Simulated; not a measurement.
This script makes vertical energies of changing the electron count of CH4BSbZn, SMILES [ZnH][CH]1[BH][SbH]1 with the program's Python interface.

`ch4bsbzn_ip.py`:
```python
"""Vertical ionisation energy and electron affinity of CH4BSbZn."""

import dft as az

BASIS = "def2-SVPD"
XC = "b3lyp"
VDW = "d4"


def single_point(molecule, charge=0, unpaired=0):
    calc = molecule.calculation().basis(gaussian=BASIS).functional(XC, dispersion=VDW)
    if charge:
        calc = calc.charge(charge)
    if unpaired:
        calc = calc.spin("collinear", total=unpaired)
    return calc.run(threads=1).report["free_energy_ev"]

ch4bsbzn = (
    az.Crystal.molecule()
    .atom("Zn", (-1.5211, -1.3893, 1.2787))
    .atom("C", (-0.487, 0.1751, -0.0237))
    .atom("B", (0.4624, 1.3283, -0.5341))
    .atom("Sb", (0.5902, -0.7988, -1.511))
    .atom("H", (-0.1376, -0.9135, 1.9406))
    .atom("H", (-1.5169, 0.4339, -0.348))
    .atom("H", (0.9062, 2.4446, -0.4674))
    .atom("H", (1.7959, -1.3375, -0.3909))
)

# delta-SCF style differences, no relaxation
parent = single_point(ch4bsbzn, 0, 0)
cation = single_point(ch4bsbzn, 1, 1)
print(f"E(N)   = {parent:.5f} eV")
print(f"E(N-1) = {cation:.5f} eV  (1 unpaired)")
print(f"vertical ionisation energy {cation - parent:.3f} eV")
anion = single_point(ch4bsbzn, -1, 1)
print(f"E(N+1) = {anion:.5f} eV  (1 unpaired)")
print(f"vertical electron affinity {parent - anion:.3f} eV" + ("" if anion < parent else " (unbound in this basis)"))
print(f"fundamental gap IP - EA = {cation + anion - 2 * parent:.3f} eV")
```

What does it cost to change the electron count at this fixed geometry?

At this unrelaxed geometry removing an electron costs 6.91 eV and adding one releases 2.49 eV.

What the script printed:

Running `python ch4bsbzn_ip.py` prints:
```text
E(N)   = -56726.32349 eV
E(N-1) = -56719.41442 eV  (1 unpaired)
vertical ionisation energy 6.909 eV
E(N+1) = -56728.81676 eV  (1 unpaired)
vertical electron affinity 2.493 eV
fundamental gap IP - EA = 4.416 eV
```

Total energies depend on the basis set; only differences at equal settings carry meaning. The geometry is a force-field or estimated start, not a minimum of this method, and the basis set is short of its limit. All parts are taken at fixed geometry, without zero-point energy. At an unrelaxed start these energies can be a whole eV from those at the minimum, and a small affinity can change sign. def2 sets replace the cores of elements past krypton by effective core potentials. b3lyp holds the VWN-RPA fit, as in Gaussian; the form of ORCA and Turbomole is b3lyp5. Wall time of the script: 66 s on 1 thread of Arm Neoverse V2 (shared host), peak memory 0.6 GiB.
